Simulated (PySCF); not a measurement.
# C5H11B: runs on many settings, part 2 of 2

PySCF 2.14.0. Atoms count from 0. The steps go on from the part before.

## 5. Indirect couplings: PBE0/def2-TZVP

The job: settings as JSON, then the geometry in Å.

```
{"job": {"kind": "j", "xc": "PBE0", "basis": "def2-TZVP"}, "charge": 0, "multiplicity": 1}
C     -1.586525    -0.653989    -1.097403
C     -0.893051    -0.006030    -0.158229
C     -1.640577     0.860805     0.821075
B      0.666644    -0.119286    -0.043239
C      1.419412     0.675944     1.093691
C      1.476569    -1.022426    -1.055619
H     -2.661645    -0.578303    -1.179665
H     -1.109157    -1.287632    -1.825450
H     -1.465348     0.516954     1.839233
H     -2.711427     0.845472     0.627905
H     -1.290728     1.889926     0.757171
H      1.230599     1.745796     1.010424
H      1.053930     0.388795     2.079199
H      2.497514     0.534679     1.092467
H      2.549578    -1.019749    -0.879301
H      1.141837    -2.057866    -1.008459
H      1.315378    -0.701059    -2.083709
```

Level: PBE0/def2-TZVP indirect spin-spin coupling, non-relativistic, gas phase.

The program printed:

```text
coarse grid: 13336 points
cycle   1  E = -221.7266335762  dE =  3.764e-01  |g| = 5.379e-01  |ddm| = 2.820e+00
cycle   2  E = -221.7123565678  dE =  1.428e-02  |g| = 5.858e-01  |ddm| = 9.634e-01
cycle   3  E = -221.8027327378  dE = -9.038e-02  |g| = 7.529e-02  |ddm| = 6.161e-01
cycle   4  E = -221.8036714672  dE = -9.387e-04  |g| = 4.666e-02  |ddm| = 7.135e-02
cycle   5  E = -221.8042300333  dE = -5.586e-04  |g| = 2.995e-03  |ddm| = 2.997e-02
cycle   6  E = -221.8042320477  dE = -2.014e-06  |g| = 1.063e-03  |ddm| = 3.754e-03
final grid: 126344 points
cycle   7  E = -221.7882803716  dE = -8.886e-05  |g| = 9.114e-03  |ddm| = 8.587e-02
cycle   8  E = -221.7882777506  dE =  2.621e-06  |g| = 9.592e-03  |ddm| = 1.618e-02
cycle   9  E = -221.7883012312  dE = -2.348e-05  |g| = 5.029e-04  |ddm| = 7.751e-03
cycle  10  E = -221.7883012382  dE = -6.909e-09  |g| = 4.787e-04  |ddm| = 6.842e-04
cycle  11  E = -221.7883012963  dE = -5.814e-08  |g| = 5.355e-05  |ddm| = 3.160e-04
cycle  12  E = -221.7883012970  dE = -6.904e-10  |g| = 1.860e-05  |ddm| = 5.821e-05
converged SCF energy = -221.7883012970

Indirect spin-spin couplings (Hz)
  i      j    bonds     total        FC       PSO       DSO        SD
  0 C    1 C    1     62.182    71.277    -9.260     0.165         -
  0 C    2 C    2      1.486     1.899    -0.371    -0.041         -
  0 C    3 B    2      4.566     3.130     0.681    -0.029     0.784
  0 C    4 C    3      2.578     2.367     0.275    -0.064         -
  0 C    5 C    3      2.076     2.101    -0.034     0.009         -
  0 C    6 H    1    144.149   143.394     0.127     0.627         -
  0 C    7 H    1    145.981   145.192     0.146     0.642         -
  0 C    8 H    3      6.303     6.497     0.200    -0.394         -
  0 C    9 H    3      8.043     8.438    -0.438     0.042         -
  0 C   10 H    3      6.293     6.487     0.198    -0.393         -
  0 C   11 H    4      0.252     0.257     0.236    -0.242         -
  0 C   12 H    4      0.249     0.255     0.236    -0.242         -
  0 C   13 H    4      0.586     0.631     0.251    -0.296         -
  0 C   14 H    4      0.566     0.634     0.238    -0.307         -
  0 C   15 H    4      0.773     0.840    -0.166     0.100         -
  0 C   16 H    4      0.768     0.835    -0.168     0.102         -
  1 C    2 C    1     32.203    33.229    -1.228     0.202         -
  1 C    3 B    1     61.785    62.433    -1.206     0.286     0.272
  1 C    4 C    2      4.888     4.908    -0.048     0.028         -
  1 C    5 C    2      4.891     5.009    -0.139     0.021         -
  1 C    6 H    2     -3.749    -1.776    -1.502    -0.471         -
  1 C    7 H    2      1.410     3.355    -1.511    -0.433         -
  1 C    8 H    2     -6.142    -6.102     0.044    -0.085         -
  1 C    9 H    2     -4.670    -4.290    -0.213    -0.167         -
  1 C   10 H    2     -6.154    -6.115     0.046    -0.085         -
  1 C   11 H    3      0.204     0.255    -0.116     0.065         -
  1 C   12 H    3      0.197     0.248    -0.115     0.064         -
  1 C   13 H    3      6.576     6.682     0.181    -0.287         -
  1 C   14 H    3      6.406     6.537     0.162    -0.294         -
  1 C   15 H    3     -0.111    -0.003    -0.140     0.031         -
  1 C   16 H    3     -0.084     0.025    -0.141     0.031         -
  2 C    3 B    2      3.693     3.704     0.009     0.001    -0.021
  2 C    4 C    3      1.770     1.781    -0.031     0.020         -
  2 C    5 C    3      1.844     1.837     0.060    -0.052         -
  2 C    6 H    3      9.018     9.176    -0.151    -0.008         -
  2 C    7 H    3     12.859    13.054     0.309    -0.503         -
  2 C    8 H    1    117.241   115.139     1.417     0.685         -
  2 C    9 H    1    118.880   116.886     1.318     0.676         -
  2 C   10 H    1    117.161   115.057     1.419     0.685         -
  2 C   11 H    4      0.257     0.219    -0.104     0.141         -
  2 C   12 H    4      0.258     0.221    -0.104     0.141         -
  2 C   13 H    4      0.491     0.533     0.243    -0.285         -
  2 C   14 H    4      0.359     0.421     0.194    -0.256         -
  3 B    4 C    1     48.781    50.280    -2.000     0.207     0.294
  3 B    5 C    1     49.979    51.276    -1.823     0.206     0.319
  3 B    6 H    3      8.194     8.277     0.486    -0.549    -0.020
  3 B    7 H    3      5.021     5.078    -0.101     0.059    -0.016
  3 B    8 H    3      1.480     1.628    -0.151     0.028    -0.025
  3 B    9 H    3      6.124     6.210     0.397    -0.491     0.008
  3 B   10 H    3      1.465     1.614    -0.149     0.026    -0.025
  3 B   11 H    2     -4.606    -4.602    -0.055    -0.148     0.198
  3 B   12 H    2     -4.567    -4.561    -0.054    -0.150     0.198
  3 B   13 H    2     -5.359    -4.795    -0.388    -0.237     0.061
  3 B   14 H    2     -5.135    -4.610    -0.359    -0.230     0.065
  3 B   15 H    2     -4.920    -4.903    -0.056    -0.152     0.191
  3 B   16 H    2     -4.914    -4.890    -0.059    -0.154     0.189
  4 C    5 C    2      6.228     6.537    -0.306    -0.003         -
  4 C    6 H    4      1.435     1.465     0.252    -0.282         -
  4 C    7 H    4      0.262     0.286     0.192    -0.215         -
  4 C    8 H    4      0.345     0.306    -0.107     0.147         -
  4 C    9 H    4      0.596     0.640     0.249    -0.294         -
  4 C   10 H    4      0.343     0.304    -0.106     0.145         -
  4 C   11 H    1    104.441   101.808     2.015     0.618         -
  4 C   12 H    1    104.572   101.941     2.013     0.618         -
  4 C   13 H    1    115.291   112.960     1.753     0.578         -
  4 C   14 H    3      4.721     4.804    -0.142     0.059         -
  4 C   15 H    3      1.764     1.885     0.130    -0.251         -
  4 C   16 H    3      1.844     1.966     0.132    -0.253         -
  5 C    7 H    4      0.470     0.370    -0.172     0.272         -
  5 C    9 H    4      0.859     0.916     0.204    -0.262         -
  5 C   11 H    3      1.762     1.881     0.133    -0.252         -
  5 C   12 H    3      1.771     1.889     0.134    -0.252         -
  5 C   13 H    3      4.672     4.745    -0.128     0.055         -
  5 C   14 H    1    115.037   112.664     1.796     0.577         -
  5 C   15 H    1    105.282   102.664     2.011     0.607         -
  5 C   16 H    1    105.406   102.791     2.008     0.607         -
  6 H    7 H    2      1.429     1.813     2.903    -3.287         -
  6 H    8 H    4     -3.088    -2.829     0.931    -1.191         -
  6 H   10 H    4     -3.105    -2.847     0.926    -1.184         -
  6 H   11 H    5     -0.674    -0.479     0.754    -0.949         -
  6 H   12 H    5     -0.673    -0.479     0.755    -0.949         -
  6 H   13 H    5      0.406     0.664     0.948    -1.207         -
  6 H   14 H    5     -0.337    -0.034     1.102    -1.406         -
  6 H   15 H    5     -0.865    -0.647     0.695    -0.913         -
  6 H   16 H    5     -0.857    -0.639     0.694    -0.912         -
  7 H    8 H    4     -2.971    -2.569     1.319    -1.720         -
  7 H    9 H    4     -0.363     0.120     1.199    -1.683         -
  7 H   10 H    4     -2.992    -2.591     1.318    -1.719         -
  7 H   11 H    5     -0.643    -0.444     0.743    -0.942         -
  7 H   12 H    5     -0.641    -0.442     0.744    -0.943         -
  7 H   14 H    5     -0.211    -0.028     0.799    -0.981         -
  7 H   15 H    5     -0.292    -0.625    -1.384     1.718         -
  7 H   16 H    5     -0.287    -0.625    -1.403     1.741         -
  8 H    9 H    2    -11.954   -11.751     2.366    -2.569         -
  8 H   10 H    2    -16.839   -16.697     2.286    -2.428         -
  8 H   11 H    5     -0.228    -0.305    -0.183     0.260         -
  8 H   15 H    5     -0.472    -0.356     0.408    -0.524         -
  8 H   16 H    5     -0.617    -0.405     0.810    -1.021         -
  9 H   10 H    2    -12.014   -11.813     2.364    -2.565         -
  9 H   11 H    5     -0.168     0.023     0.787    -0.978         -
  9 H   12 H    5     -0.166     0.024     0.786    -0.976         -
  9 H   14 H    5      0.217     0.459     0.910    -1.153         -
  9 H   15 H    5     -0.199    -0.023     0.699    -0.875         -
  9 H   16 H    5     -0.196    -0.020     0.700    -0.876         -
 10 H   12 H    5     -0.232    -0.307    -0.176     0.251         -
 10 H   15 H    5     -0.624    -0.412     0.810    -1.022         -
 10 H   16 H    5     -0.470    -0.353     0.411    -0.528         -
 11 H   12 H    2    -18.215   -18.253     2.378    -2.341         -
 11 H   13 H    2    -12.422   -12.356     2.519    -2.585         -
 11 H   14 H    4     -0.162     0.027     0.698    -0.887         -
 11 H   15 H    4     -1.345    -0.979     1.189    -1.555         -
 11 H   16 H    4      3.862     4.063     0.604    -0.804         -
 12 H   13 H    2    -12.418   -12.352     2.520    -2.586         -
 12 H   15 H    4      3.863     4.062     0.599    -0.798         -
 12 H   16 H    4     -1.377    -1.010     1.189    -1.555         -
 13 H   15 H    4     -0.165     0.024     0.701    -0.890         -
 13 H   16 H    4     -0.158     0.033     0.707    -0.898         -
 14 H   15 H    2    -12.694   -12.627     2.536    -2.602         -
 14 H   16 H    2    -12.644   -12.577     2.535    -2.602         -
 15 H   16 H    2    -18.196   -18.207     2.427    -2.416         -
```

Wall time 51 s (1 thread of Arm Neoverse V2, shared host); peak memory 0.99 GiB.

This basis has no tight s functions, so the Fermi-contact terms are rough.

In short: J(C0,H7) 146.0 Hz, J(C0,H6) 144.1 Hz, J(C2,H8) 117.8 Hz (means over like pairs).

## 6. Shielding tensors: PBE0/aug-pcSseg-1

Settings changed since step 5:

```diff
@@ -1,2 +1,2 @@
-{"job": {"kind": "j", "xc": "PBE0", "basis": "def2-TZVP"}, "charge": 0, "multiplicity": 1}
+{"job": {"kind": "nmr", "xc": "PBE0", "basis": "aug-pcSseg-1", "pop": false, "scf": {"diis": false, "max_cycle": 51}}, "charge": 0, "multiplicity": 1}
 C     -1.586525    -0.653989    -1.097403
```

Level: GIAO PBE0/aug-pcSseg-1 NMR shielding, non-relativistic, gas phase.

The program printed:

```text
final grid: 126344 points
cycle   1  E = -221.6169519710  dE =  3.909e-01  |g| = 5.105e-01  |ddm| = 9.907e+00
cycle   2  E = -221.6054765083  dE =  1.148e-02  |g| = 5.520e-01  |ddm| = 2.324e+00
cycle   3  E = -221.5761675470  dE =  2.931e-02  |g| = 6.595e-01  |ddm| = 2.215e+00
cycle   4  E = -221.4893253938  dE =  8.684e-02  |g| = 8.436e-01  |ddm| = 2.863e+00
cycle   5  E = -221.2739498475  dE =  2.154e-01  |g| = 1.250e+00  |ddm| = 4.094e+00
cycle   6  E = -220.6225797041  dE =  6.514e-01  |g| = 1.931e+00  |ddm| = 7.155e+00
cycle   7  E = -216.9647611054  dE =  3.658e+00  |g| = 3.394e+00  |ddm| = 1.059e+01
cycle   8  E = -180.1974667785  dE =  3.677e+01  |g| = 8.418e+00  |ddm| = 7.169e+02
cycle   9  E = -154.5043807956  dE =  2.569e+01  |g| = 1.344e+01  |ddm| = 6.982e+02
cycle  10  E = -122.7013530345  dE =  3.180e+01  |g| = 1.575e+01  |ddm| = 1.916e+02
[... 31 cycles left out ...]
cycle  42  E = -13.9782202800  dE =  2.918e+01  |g| = 1.916e+01  |ddm| = 1.334e+02
cycle  43  E = -43.1553126988  dE = -2.918e+01  |g| = 1.853e+01  |ddm| = 1.334e+02
cycle  44  E = -13.9782202800  dE =  2.918e+01  |g| = 1.916e+01  |ddm| = 1.334e+02
cycle  45  E = -43.1553126988  dE = -2.918e+01  |g| = 1.853e+01  |ddm| = 1.334e+02
cycle  46  E = -13.9782202800  dE =  2.918e+01  |g| = 1.916e+01  |ddm| = 1.334e+02
cycle  47  E = -43.1553126988  dE = -2.918e+01  |g| = 1.853e+01  |ddm| = 1.334e+02
cycle  48  E = -13.9782202800  dE =  2.918e+01  |g| = 1.916e+01  |ddm| = 1.334e+02
cycle  49  E = -43.1553126988  dE = -2.918e+01  |g| = 1.853e+01  |ddm| = 1.334e+02
cycle  50  E = -13.9782202800  dE =  2.918e+01  |g| = 1.916e+01  |ddm| = 1.334e+02
cycle  51  E = -43.1553126988  dE = -2.918e+01  |g| = 1.853e+01  |ddm| = 1.334e+02
SCF not converged, last energy = -43.1553126988
```

Wall time 79 s (1 thread of Arm Neoverse V2, shared host); peak memory 0.85 GiB.

Why it failed: The SCF swings between two densities 29.18 Eh apart: plain iteration without DIIS overshoots. Cure: turn DIIS on. Numbers printed on the way are no properties of the molecule.

## 7. Run by run: spin-spin couplings

Couplings (Hz), each a mean over the pairs like the one named, with basis size and wall time:

| run | C0–H7 | C0–H6 | C2–H8 | C4–H11 | C0–C1 | C1–B3 | C1–C2 | functions | time |
| --- | --- | --- | --- | --- | --- | --- | --- | --- | --- |
| HSE06/aug-cc-pVDZ | 161.0 | 156.8 | 139.1 | 133.8 | 146.1 | 115.6 | 88.4 | 237 | 59 s |
| PBE0/def2-TZVP | 146.0 | 144.1 | 117.8 | 108.3 | 62.2 | 61.8 | 32.2 | 252 | 51 s |

## 8. What came out

The summary covers parts 1 to 2.

```
                                                               quantity                                            value
13C shifts against TMS (PBE0/pcSseg-1, means over atoms taken as alike)                     158.2, 142.7, 27.3, 13.2 ppm
 1H shifts against TMS (PBE0/pcSseg-1, means over atoms taken as alike)                       6.29, 6.25, 2.02, 1.05 ppm
                            11B shifts against BF3·OEt2 (PBE0/pcSseg-1)                                         77.6 ppm
                                        lowest singlet (PBE0/def2-SVPD)                      5.36 eV (231 nm), f = 0.000
                               brightest single state of those computed                      state 3, 5.63 eV, f = 0.203
                                                         lowest triplet                                          3.54 eV
                      largest coupling of the table (HSE06/aug-cc-pVDZ)                          1J(C,H) C0–H7, 161.0 Hz
                                range of J(C0,H7), mean over like pairs                                146.0 to 161.0 Hz
                                          property runs in this session  5, of which 1 failed and 0 gave unsound results
```

What this shows: Single values in the summary come from the first sound run of each kind (PBE0/pcSseg-1; PBE0/def2-SVPD; HSE06/aug-cc-pVDZ), which need not be the best level. The most deshielded carbon is C1 (fully substituted alkene carbon), at 158.2 ppm: the olefinic region. At PBE0/pcSseg-1: The widest tensor belongs to C1: span 271 ppm, with a paramagnetic part of -232 ppm. The first singlet state (HOMO−1→LUMO 0.96) lies at 5.36 eV and is dark; of the 6 states computed, the strongest absorption comes from state 3 at 5.63 eV. The lowest triplet lies 1.82 eV below the lowest singlet (triplets in Tamm-Dancoff, singlets in full TDDFT). In the run at HSE06/aug-cc-pVDZ, the largest coupling of the table is C0–H7, 161.0 Hz, of which the Fermi-contact term gives 160.5 Hz. Couplings across rotatable bonds belong to this one conformer; where others are populated, the observed values are averages. The coupling C0–H7, as a mean over pairs of its kind, runs from 146.0 Hz (PBE0/def2-TZVP) to 161.0 Hz (HSE06/aug-cc-pVDZ). Couplings from bases without tight functions are rough.
